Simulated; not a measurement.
# FeRe3: a trial structure relaxed

Aim: relax FeRe3 from this start, BiF3 (D0_3) type (Fm-3m, No. 225), and see where it ends.

Method: DFT PBE, scalar-relativistic, plane waves, PAW.

### Step 1. Starting point

The structure is cubic, space group Fm-3m (No. 225). Conventional cell: a = 6.200 Å, b = 6.200 Å, c = 6.200 Å, α = 90.00°, β = 90.00°, γ = 90.00°. Around Fe (site symmetry m-3m) lie 8 Re at 2.68 Å. Re (site symmetry m-3m) is surrounded by 8 Re at 2.68 Å. Re (site symmetry -43m) is surrounded by 4 Fe at 2.68 Å and 4 Re at 2.68 Å.

Coordinates:

```
Fe Re
1.0
     0.00000    3.10021    3.10021
     3.10021    0.00000    3.10021
     3.10021    3.10021    0.00000
Fe Re
1 3
Direct
  0.00000 0.00000 0.00000
  0.50000 0.50000 0.50000
  0.25000 0.25000 0.25000
  0.75000 0.75000 0.75000
```

### Step 2. Probe: one point at the start

The input, input.yaml:

```yaml
crystal:
  lattice:
    - [0.0, 3.1002054722, 3.1002054722]
    - [3.1002054722, 0.0, 3.1002054722]
    - [3.1002054722, 3.1002054722, 0.0]
  atoms:
    - { symbol: Fe, position: [0.0, 0.0, 0.0], spin: 4.0 }
    - { symbol: Re, position: [0.5, 0.5, 0.5] }
    - { symbol: Re, position: [0.25, 0.25, 0.25] }
    - { symbol: Re, position: [0.75, 0.75, 0.75] }
basis:
  ecutwfc: 420
kpoints:
  mp_grid: { grid: [6, 6, 6] }
hamiltonian:
  xc: pbe
scf:
  occupations: { method: gaussian, width: 0.1 }
  lower_state_search: "off"
output:
  forces: true
  stress: true
  eigenvalues: true
  populations: true
magnetization:
  spin_polarized: true
```

The run is started by

```sh
dft run input.yaml --threads 1 --pin off --max-ram 2560MiB --backend cpu --events-out ev --progress --plain --runs-dir out
```

The log of the run, shortened:

```text
Warning: RAYON_NUM_THREADS=1 ignored (pool sized by the plan → 1); use --threads N
[...]
Pseudopotentials: kind: paw
Pseudopotential: Fe, paw, valence charge 16, recommended cutoff 420 eV (normal), Fe.paw
Pseudopotential: Re, paw, valence charge 15, recommended cutoff 420 eV (normal), Re.paw
Functional definition: PBE
[...]
Crystal: 4 atoms, lattice volume = 59.594 Å³
Basis set: ecut = 420 eV, 1211 PW (Γ), exchange–correlation on 60×60×60 points (8 copies of the dense FFT grid, shifted against one another)
Bands: 39, of which v1, the nominal top of the filled ones, is band 31 counted from 1 (30 counted from 0)
Symmetry: 48 space group operations
Space group: Fm-3m (ITA 225), of the structure as read, at distance tolerance 3.9e-5 Å
[...]
Fermi energy:    21.694562 eV
[...]
--- Forces (eV/Å), atoms counted from 1 ---
  atom   1  Fe    -0.00000000     0.00000000     0.00000000
  atom   2  Re     0.00000000    -0.00000000    -0.00000000
  atom   3  Re     0.00000000    -0.00000000     0.00000000
  atom   4  Re    -0.00000000    -0.00000000     0.00000000
[...]
--- Stress (GPa, compression-positive) ---
      -11.634358       0.000000       0.000000
       -0.000000     -11.634358       0.000000
       -0.000000       0.000000     -11.634358
  P = ⅓ Tr σ = -11.6344 GPa (-116.344 kbar)
--- Band table (eV; the first three rows and the last of 32) ---
[...]
--- Löwdin populations: 4 sites ---
  site symbol       q [e]    m [muB]
     0     Fe     15.6048     2.4802
     1     Re     14.8024    -0.0542
     2     Re     14.9106     0.2765
     3     Re     14.9106     0.2765
  spilling = 0.012649 (of n_electrons = 61.000000)
```

It took 6.1 s on 1 thread of Arm Neoverse V2, shared host; peak memory 0.35 GiB.

Per atom:

```
atom  moment in the atom's sphere (μB)  Löwdin electrons
 Fe1                              2.49             15.60
 Re2                             -0.03             14.80
 Re3                              0.22             14.91
 Re4                              0.22             14.91
```

The Löwdin counts miss 0.77 of the 61 electrons, which the atomic orbitals do not span, so they are no charges.

Read-out: pressure -11.6 GPa, largest force 0.00 eV/Å, gap on this mesh none (metal). With stress or forces this large, a rough relaxation on a coarse mesh goes ahead of the careful one.

### Step 3. A loose first relaxation

Changes to input.yaml since step 2:

```diff
@@ -6,6 +6,6 @@
   atoms:
-    - { symbol: Fe, position: [0.0, 0.0, 0.0], spin: 4.0 }
+    - { symbol: Fe, position: [0.0, 0.0, 0.0], spin: 2.74 }
     - { symbol: Re, position: [0.5, 0.5, 0.5] }
-    - { symbol: Re, position: [0.25, 0.25, 0.25] }
-    - { symbol: Re, position: [0.75, 0.75, 0.75] }
+    - { symbol: Re, position: [0.25, 0.25, 0.25], spin: 0.24 }
+    - { symbol: Re, position: [0.75, 0.75, 0.75], spin: 0.24 }
 basis:
@@ -26 +26,6 @@
   spin_polarized: true
+relax:
+  adjacent_minimum: "off"
+  f_tol: 0.04
+  max_steps: 70
+  cell: { stress_tol: 0.4 }
```

The run is started by

```sh
dft run input.yaml --threads 1 --pin off --max-ram 2560MiB --backend cpu --events-out ev --progress --plain --runs-dir out
```

The log of the run:

```text
Warning: RAYON_NUM_THREADS=1 ignored (pool sized by the plan → 1); use --threads N
Engine: dft, aarch64-unknown-linux-gnu
[... 4 set-up lines as earlier in the session ...]
  parameter kappa = 0.804
  parameter beta = 0.06672455060314922
  exchange = pbe_x(kappa = kappa, mu = beta*pi^2/3)
  correlation = pbe_c(beta = beta)
Crystal: 4 atoms, lattice volume = 59.594 Å³
Basis set: ecut = 420 eV, 1211 PW (Γ), exchange–correlation on 60×60×60 points (8 copies of the dense FFT grid, shifted against one another)
Bands: 39, of which v1, the nominal top of the filled ones, is band 31 counted from 1 (30 counted from 0)
[... 2 set-up lines as earlier in the session ...]
Magnetic group: BNS 225.116 (UNI 1618), of the structure as read, at distance tolerance 3.9e-5 Å
k-points: 16 of 216
Non-local potential: Fe, projectors of the file, l = 0: 3, l = 1: 2, l = 2: 3, l = 3: 1
Non-local potential: Re, projectors of the file, l = 0: 3, l = 1: 2, l = 2: 2, l = 3: 1
PAW form: soft (Blöchl's): semilocal exchange-correlation on the pseudo side does not see the compensation charge
PAW one-centre angular grid: Fe, 590 points (default); XC on 64 Gauss nodes
PAW one-centre angular grid: Re, 590 points (default); XC on 64 Gauss nodes
Initial density: superposition of atomic densities (chi_scale 0.1, normalization cell)
Starting moments: Σ|m| = 3.22 μB on 3 of 4 sites
Initial wavefunctions: pseudopotential atomic-orbital guess
Functional: x = pbe(κ = 0.804, μ = 0.2195149727645171), c = pbe(β = 0.06672455060314922)
SCF iter   1: F=—  HF=-37084.918492 eV  |F-HF|=—  |Δ(HF+E_count)|=         —  Δρ=7.53e-2 (↑4.19e-2 ↓7.53e-2)  dr2=9.52e0  dr2_m=4.79e-1  M=2.450 μB ∫|m|=2.541 μB  β_m=0.30  ethr=3.10e-3  ⟨swp⟩=5.0  Hψ=3898  notcnv=0
preconditioner: auto → Kerker (q_TF=auto, 2.739 Å⁻¹)  [metal: Δε(μ)=0.008 eV  Ē_g=5.664 eV  σ=0.100 eV  W_gap=0.05  n_scr=14 (ndim 8)  ℏωp=25.9 eV  f_vac=0.000  D(μ)=4.75/eV (n_scr^D=58)]
spin=Collinear: Kerker preconditioning applied to the charge; magnetization (m = ρ↑ − ρ↓) channel mixes plain (no charge-response kernel on spin).
SCF iter   2: F=—  HF=-37084.547309 eV  |F-HF|=—  |Δ(HF+E_count)|=   3.71e-1  Δρ=6.46e-2 (↑5.13e-2 ↓6.46e-2)  dr2=6.04e0  dr2_m=8.85e-2  M=2.951 μB ∫|m|=3.076 μB  β_m=0.30  ethr=3.10e-3  ⟨swp⟩=2.6  Hψ=2226  notcnv=0  defer=50
SCF iter   3: F=—  HF=-37084.121478 eV  |F-HF|=—  |Δ(HF+E_count)|=   4.26e-1  Δρ=2.50e-2 (↑2.22e-2 ↓2.50e-2)  dr2=1.34e0  dr2_m=3.50e-2  M=2.737 μB ∫|m|=2.878 μB  β_m=0.30  ethr=3.10e-3  ⟨swp⟩=2.2  Hψ=2053  notcnv=0  defer=50
SCF iter   4: F=—  HF=-37083.862409 eV  |F-HF|=—  |Δ(HF+E_count)|=   2.59e-1  Δρ=1.05e-2 (↑9.31e-3 ↓1.05e-2)  dr2=3.41e-2  dr2_m=4.40e-2  M=2.895 μB ∫|m|=3.038 μB  β_m=0.30  ethr=2.19e-3  ⟨swp⟩=2.0  Hψ=2085  notcnv=0  defer=54
SCF iter   5: F=—  HF=-37083.883806 eV  |F-HF|=—  |Δ(HF+E_count)|=   2.14e-2  Δρ=1.13e-2 (↑4.96e-3 ↓1.13e-2)  dr2=4.74e-2  dr2_m=3.10e-2  M=2.933 μB ∫|m|=3.083 μB  β_m=1.00  ethr=5.60e-5  ⟨swp⟩=2.0  Hψ=2254  notcnv=0  defer=54
SCF iter   6: F=—  HF=-37083.891300 eV  |F-HF|=—  |Δ(HF+E_count)|=   7.49e-3  Δρ=1.93e-3 (↑1.76e-3 ↓1.93e-3)  dr2=2.42e-3  dr2_m=4.92e-4  M=2.925 μB ∫|m|=3.114 μB  β_m=1.00  ethr=5.60e-5  ⟨swp⟩=2.0  Hψ=2234  notcnv=0  defer=54
SCF iter   7: F=—  HF=-37083.901087 eV  |F-HF|=—  |Δ(HF+E_count)|=   9.79e-3  Δρ=2.22e-3 (↑1.04e-3 ↓2.22e-3)  dr2=6.75e-3  dr2_m=2.49e-4  M=2.914 μB ∫|m|=3.114 μB  β_m=0.30  ethr=3.97e-6  ⟨swp⟩=2.0  Hψ=2237  notcnv=0  defer=54
Mixer restart at iter 7: flushing history
spin-set hold released at iteration 7 (site moments contracting): the magnetisation degrees of freedom join the quasi-Newton model from the next iteration; the mixer history was flushed
SCF iter   8: F=—  HF=-37083.906361 eV  |F-HF|=—  |Δ(HF+E_count)|=   5.27e-3  Δρ=1.38e-3 (↑5.46e-4 ↓1.38e-3)  dr2=1.69e-3  dr2_m=1.61e-4  M=2.932 μB ∫|m|=3.132 μB  β_m=0.40  ethr=3.97e-6  ⟨swp⟩=2.0  Hψ=1812  notcnv=0  defer=54
SCF iter   9: F=—  HF=-37083.909856 eV  |F-HF|=—  |Δ(HF+E_count)|=   3.49e-3  Δρ=1.90e-3 (↑1.38e-3 ↓1.90e-3)  dr2=6.17e-3  dr2_m=8.72e-5  M=2.920 μB ∫|m|=3.123 μB  β_m=0.38  ethr=2.78e-6  ⟨swp⟩=2.0  Hψ=2159  notcnv=0  defer=53
SCF iter  10: F=—  HF=-37083.911962 eV  |F-HF|=—  |Δ(HF+E_count)|=   2.11e-3  Δρ=9.85e-4 (↑2.37e-4 ↓9.85e-4)  dr2=5.77e-4  dr2_m=1.75e-4  M=2.938 μB ∫|m|=3.143 μB  β_m=0.70  ethr=2.78e-6  ⟨swp⟩=2.0  Hψ=1869  notcnv=0  defer=53
SCF iter  11: F=—  HF=-37083.912049 eV  |F-HF|=—  |Δ(HF+E_count)|=   8.76e-5  Δρ=2.82e-4 (↑7.01e-5 ↓2.82e-4)  dr2=1.00e-4  dr2_m=8.51e-6  M=2.939 μB ∫|m|=3.146 μB  β_m=0.61  ethr=9.46e-7  ⟨swp⟩=1.6  Hψ=1269  notcnv=0  defer=52
SCF iter  12: F=—  HF=-37083.912050 eV  |F-HF|=—  |Δ(HF+E_count)|=   1.06e-6  Δρ=3.87e-5 (↑3.87e-5 ↓3.16e-5)  dr2=8.29e-7  dr2_m=3.33e-7  M=2.939 μB ∫|m|=3.146 μB  β_m=0.81  ethr=1.64e-7  ⟨swp⟩=1.7  Hψ=1314  notcnv=0  defer=52
SCF iter  13: F=—  HF=-37083.912049 eV  |F-HF|=—  |Δ(HF+E_count)|=   9.14e-7  Δρ=5.27e-5 (↑2.75e-5 ↓5.27e-5)  dr2=3.23e-6  dr2_m=1.30e-7  M=2.939 μB ∫|m|=3.147 μB  β_m=0.81  ethr=1.36e-9  ⟨swp⟩=2.0  Hψ=1942  notcnv=0  defer=52
iter 14 did not close the SCF: its close was put off until two iterations running show no level that it waits for move by more than its bar (scf_convergence_deferred on its scf_iter line)
SCF iter  14: F=-37083.912049 eV  HF=-37083.912049 eV  |F-HF|=4.66e-10  |Δ(HF+E_count)|=   1.19e-7  Δρ=3.26e-6 (↑3.05e-6 ↓3.26e-6)  dr2=5.59e-9  dr2_m=3.71e-9  M=2.939 μB ∫|m|=3.147 μB  β_m=0.87  ethr=1.64e-10  ⟨swp⟩=8.1  Hψ=4600  notcnv=0
iter 15 did not close the SCF: its close was put off until two iterations running show no level that it waits for move by more than its bar (scf_convergence_deferred on its scf_iter line)
SCF iter  15: F=-37083.912049 eV  HF=-37083.912049 eV  |F-HF|=4.67e-8  |Δ(HF+E_count)|=   8.88e-9  Δρ=5.18e-6 (↑4.01e-6 ↓5.18e-6)  dr2=4.98e-8  dr2_m=1.02e-9  M=2.939 μB ∫|m|=3.147 μB  β_m=0.87  ethr=9.17e-12  ⟨swp⟩=1.0  Hψ=3550  notcnv=0
SCF iter  16: F=-37083.912049 eV  HF=-37083.912049 eV  |F-HF|=5.97e-10  |Δ(HF+E_count)|=   2.04e-9  Δρ=9.23e-7 (↑2.62e-7 ↓9.23e-7)  dr2=6.90e-10  dr2_m=1.06e-10  M=2.939 μB ∫|m|=3.147 μB  ethr=9.17e-12  ⟨swp⟩=2.0  Hψ=3264  notcnv=0
SCF 1 converged in 16 iterations: F = -37083.912049 eV  dr2 = 6.90e-10
relax step   1: F+E_penalty+E_count = -37083.91204920 eV  Δ(F+E_penalty+E_count) = +0.000e0 eV  max|allowed force component| = 3.072e-19 eV/Å  Δτ_max = 0.0000 Å  P = -11.634 GPa  Ω = 59.594 Å³  (16 SCF iters, dr2 threshold 1.00e-7 eV, accepted)
[... 18 lines left out ...]
relax step   2: F+E_penalty+E_count = -37083.68889925 eV  Δ(F+E_penalty+E_count) = +2.231e-1 eV  max|allowed force component| = 1.287e-17 eV/Å  Δτ_max = 0.0000 Å  P = +26.813 GPa  Ω = 53.062 Å³  energy of the carried Pulay correction = +6.142e-3 eV  (9 SCF iters, dr2 threshold 4.00e-7 eV, rejected (line search))
[... 22 lines left out ...]
relax step   3: F+E_penalty+E_count = -37084.00397994 eV  Δ(F+E_penalty+E_count) = -9.193e-2 eV  max|allowed force component| = 5.349e-18 eV/Å  Δτ_max = 0.0000 Å  P = -1.510 GPa  Ω = 57.454 Å³  energy of the carried Pulay correction = +1.937e-3 eV  (13 SCF iters, accepted)
[... 12 lines left out ...]
relax step   4: F+E_penalty+E_count = -37084.00561029 eV  Δ(F+E_penalty+E_count) = -1.630e-3 eV  max|allowed force component| = 6.433e-18 eV/Å  Δτ_max = 0.0000 Å  P = +0.106 GPa  Ω = 57.148 Å³  energy of the carried Pulay correction = +2.219e-3 eV  (7 SCF iters, dr2 threshold 4.00e-7 eV, accepted)
[... 12 lines left out ...]
relax step   5: F+E_penalty+E_count = -37084.00338076 eV  Δ(F+E_penalty+E_count) = +2.230e-3 eV  max|allowed force component| = 6.993e-18 eV/Å  Δτ_max = 0.0000 Å  P = +0.110 GPa  Ω = 57.148 Å³  stress off target by 1.10e-1 GPa  SCF on the basis re-selected at this cell (its energy is not comparable with the rows above)  (7 SCF iters)
basis re-selected at this cell: Δ(F+E_penalty+E_count) = +2.230e-3 eV, ΔP = +0.005 GPa vs the last step (what re-selecting the basis moved, of the pressure what is left beyond the Pulay correction that the steps carried, after the strain that the cell walked since its last selection, with what the two solves' SCF thresholds leave and, on support functions, any second-order correction that the steps lacked; it is no measure of the basis error at this ecutwfc). This SCF's stress stands 1.10e-1 GPa from its target on what of the cell is left free (relax.cell.stress_tol is 4.00e-1 GPa) and its largest allowed force component is 6.99e-18 eV/Å (relax.f_tol is 4.00e-2 eV/Å): within both
SCF converged after 7 iterations
Magnetization: 2.7788 μB (31.8894 up, 29.1106 down)
Absolute magnetization: 2.9848 μB (∫|ρ↑−ρ↓|, with the PAW one-centre terms)
Spin contamination: 0.1915 ħ² per cell (⟨S²⟩ above its minimum at these occupations)
Per-site moments (μB) at R_I (Å): [(2.3599464956079594, 1.092139038698028), (-0.030215458039451682, 1.0921390386980279), (0.20536109163640417, 1.0921390386980279), (0.20536109163640426, 1.092139038698028)]
Free energy (F): -37084.003381 eV
Harris-Foulkes:  -37084.003381 eV  (|F-HF|=1.18e-9)
Internal energy: -37083.980393 eV  (E = F + TS)
E sigma→0 (E₀):  -37083.991887 eV
Entropy (-TS):   -0.022988 eV (-5.747 meV/atom)
Fermi energy:    22.778406 eV
--- Per-component energies (eV) ---
  E_band       = -450.891008
  E_kinetic    = 1969.478657
  E_local      = -4547.437611  (includes V_loc(G=0)·N_el)
  E_nonlocal   = 365.279491
  E_hartree    = 1776.739112
  E_xc         = -1328.561511
  E_vxc        = -1062.328546  (∫ρ·V_xc dr)
  E_paw        = -27343.474722  (= ΣΔE_a)
  E_vpaw       = -729.363392  (= ΣTr[D̂ρ^β])
  E_aug_tail   = 0.000590  (compensation charges beyond the density's cutoff)
  E_ewald      = -7976.004398
  E_smearing   = -0.022988  (= −TS)
  E_closure    = 0.000000  (closes the sum)
  Σ components = -37084.003381   (vs F -37084.003381, Δ=0.00e0)
--- Forces (eV/Å), atoms counted from 1 ---
  atom   1  Fe    -0.00000000     0.00000000     0.00000000
  atom   2  Re     0.00000000    -0.00000000    -0.00000000
  atom   3  Re    -0.00000000    -0.00000000    -0.00000000
  atom   4  Re     0.00000000     0.00000000     0.00000000
  max |Σ_I F_I| component: 2.39e-18 eV/Å
--- Stress (GPa, compression-positive) ---
        0.110311       0.000000       0.000000
        0.000000       0.110311       0.000000
        0.000000       0.000000       0.110311
  P = ⅓ Tr σ = 0.1103 GPa (1.103 kbar)
--- Band table (eV; the first three rows and the last of 32) ---
  k-point 0 ↑: bands = ["-65.8330", "-57.8730", "-57.5253", "-57.5221", "-31.8873", "-31.8873", "-31.8873", "-19.9329", "-19.9329", "-19.9329", "-19.5535", "-19.5535", "-19.5535", "-19.1645", "-19.1645", "-19.1645", "12.6737", "16.4025", "16.4025", "18.6016", "18.6016", "18.6016", "19.0910", "19.0910", "19.0910", "20.1345", "20.1345", "20.1345", "21.2302", "21.2302", "24.2448", "24.2448", "24.9651", "24.9651", "25.0657", "25.0657", "25.0657", "28.9327", "30.1821"]
[... 3 lines left out ...]
--- Relaxed structure (4 steps of the walk, 3 accepted, 1 SCFs on fresh bases) ---
  F+E_penalty+E_count = -37084.00338076 eV   max|allowed force component| = 6.993e-18 eV/Å   (the final SCF, on the basis selected at the relaxed cell)
  cell:  # Å, volume = 57.1479 Å³
    - [-6.815060093997852e-34, 3.0571964508354212, 3.0571964508354212]
    - [3.0571964508354212, -6.95836743242304e-34, 3.0571964508354212]
    - [3.0571964508354212, 3.0571964508354212, -7.802288425371371e-35]
  atoms:
    - { symbol: Fe, position: [5.241978167526351e-37, -6.189894653516651e-37, -4.401492216614953e-37] }
    - { symbol: Re, position: [0.49999999999999994, 0.49999999999999994, 0.49999999999999994] }
    - { symbol: Re, position: [0.24999999999999997, 0.24999999999999997, 0.24999999999999997] }
    - { symbol: Re, position: [0.75, 0.75, 0.75] }
--- Löwdin populations: 4 sites ---
  site symbol       q [e]    m [muB]
     0     Fe     15.6320     2.3494
     1     Re     14.8072    -0.0535
     2     Re     14.9081     0.2627
     3     Re     14.9081     0.2627
  spilling = 0.012206 (of n_electrons = 61.000000)
```

Wall time 25 s (1 thread of Arm Neoverse V2, shared host); peak memory 0.38 GiB.

The steps of the relaxation:

| step | E - E(step 1) (eV/cell) | largest force component (eV/Å) | pressure (GPa) | volume (Å³) |
| --- | --- | --- | --- | --- |
| 1 | 0.0000 | 0.0000 | -11.63 | 59.59 |
| 2 | 0.2231 | 0.0000 | 26.81 | 53.06 |
| 3 | -0.0919 | 0.0000 | -1.51 | 57.45 |
| 4 | -0.0936 | 0.0000 | 0.11 | 57.15 |
| 5 | -0.0913 | 0.0000 | 0.11 | 57.15 |

Step 1 is the start. Step 5 repeats the geometry before it on a plane-wave basis chosen anew for that cell, so its energy need not be comparable with the rows above. Step 2 was tried and not accepted.

Lengths and angles in the start's conventional setting:

|  | before | after | change |
| --- | --- | --- | --- |
| a (Å) | 6.200 | 6.114 | -1.4 % |
| b (Å) | 6.200 | 6.114 | -1.4 % |
| c (Å) | 6.200 | 6.114 | -1.4 % |
| volume (Å³/atom) | 14.90 | 14.29 | -4.1 % |
| shortest distance (Å) | 2.685 | 2.648 | -1.4 % |
| space group (0.01 Å) | Fm-3m | Fm-3m | same |

Forces and stress were held to the start's 48 operations: a distortion of lower symmetry was not tested.

By site:

```
atom  moment in the atom's sphere (μB)  Löwdin electrons
 Fe1                              2.36             15.63
 Re2                             -0.03             14.81
 Re3                              0.21             14.91
 Re4                              0.21             14.91
```

The Löwdin counts miss 0.74 of the 61 electrons, which the atomic orbitals do not span, so they are no charges.

(Part 1 of 3 ends here.)
